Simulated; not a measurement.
Debugging vertical energies of changing the electron count of C2H7NOSn, SMILES C[NH][SnH2][CH]=O (unnamed code through its Python package).

The script, `c2h7nosn.py`:
```python
import dft as az


def energy(molecule, charge=0, unpaired=0):
    calc = (
        molecule.calculation()
        .basis(gaussian='def2-SVPD')
        .functional('b3lyp')
        .occupations('fermi_dirac', width=0.1)
    )
    if charge:
        calc = calc.charge(charge)
    if unpaired:
        calc = calc.spin('collinear', total=unpaired)
    return calc.run(threads=1).report['free_energy_ev']

GEOMETRY = '''
C    -1.66230    0.48540   -0.23940
N    -1.11940   -0.79910   -0.35690
Sn    0.61830   -0.81350    0.70290
C     2.15530    0.42740   -0.25000
O     1.85930    1.59810   -0.41900
H    -2.65830    0.57190   -0.83090
H    -1.91670    0.76150    0.81420
H    -0.98430    1.31970   -0.66550
H    -0.85910   -0.93770   -1.31610
H     1.26450   -2.45190    0.82220
H     0.34740   -0.21470    2.35590
H     3.03220   -0.00230   -0.58340
'''

mol = az.Crystal.molecule()
for line in GEOMETRY.strip().splitlines():
    symbol, *xyz = line.split()
    mol = mol.atom(symbol, [float(v) for v in xyz])

parent = energy(mol, 0, 0)
cation = energy(mol, 1, 1)
print(f'E(N)   = {parent:.5f} eV')
print(f'E(N-1) = {cation:.5f} eV  (1 unpaired)')
print(f'vertical ionisation energy {cation - parent:.3f} eV')
anion = energy(mol, -1, 1)
print(f'E(N+1) = {anion:.5f} eV  (1 unpaired)')
print(f'vertical electron affinity {parent - anion:.3f} eV' + ('' if anion < parent else ' (unbound in this basis)'))
print(f'fundamental gap IP - EA = {cation + anion - 2 * parent:.3f} eV')
```

Running `python c2h7nosn.py` prints:
```text
Traceback (most recent call last):
  File "c2h7nosn.py", line 37, in <module>
    parent = energy(mol, 0, 0)
  File "c2h7nosn.py", line 15, in energy
    return calc.run(threads=1).report['free_energy_ev']
           ~~~~~~~~^^^^^^^^^^^
  ...
dft.RefusalError: invalid value for `basis.gaussian`: such a run doesn't read scf.occupations; remove what it names
```
(Library frames cut from the traceback.)

Find the fault and give the corrected script.

The fault: in this program a Gaussian-basis run takes no smearing. The correction:

```diff
--- before
+++ after
@@ -8,3 +8,2 @@
         .functional('b3lyp')
-        .occupations('fermi_dirac', width=0.1)
     )
```

After the fix:

```console
$ python c2h7nosn.py
E(N)   = -11552.53397 eV
E(N-1) = -11544.16461 eV  (1 unpaired)
vertical ionisation energy 8.369 eV
E(N+1) = -11552.76515 eV  (1 unpaired)
vertical electron affinity 0.231 eV
fundamental gap IP - EA = 8.138 eV
```

Total energies depend on the basis set; only differences at equal settings carry meaning. The geometry is a force-field or estimated start, not a minimum of this method, and the basis set is short of its limit. All parts are taken at fixed geometry, without zero-point energy. At an unrelaxed start these energies can be a whole eV from those at the minimum, and a small affinity can change sign. def2 sets replace the cores of elements past krypton by effective core potentials. b3lyp holds the VWN-RPA fit, as in Gaussian; the form of ORCA and Turbomole is b3lyp5. It ran for 46 s on 1 thread of Arm Neoverse V2 (shared host), peak memory 0.62 GiB.
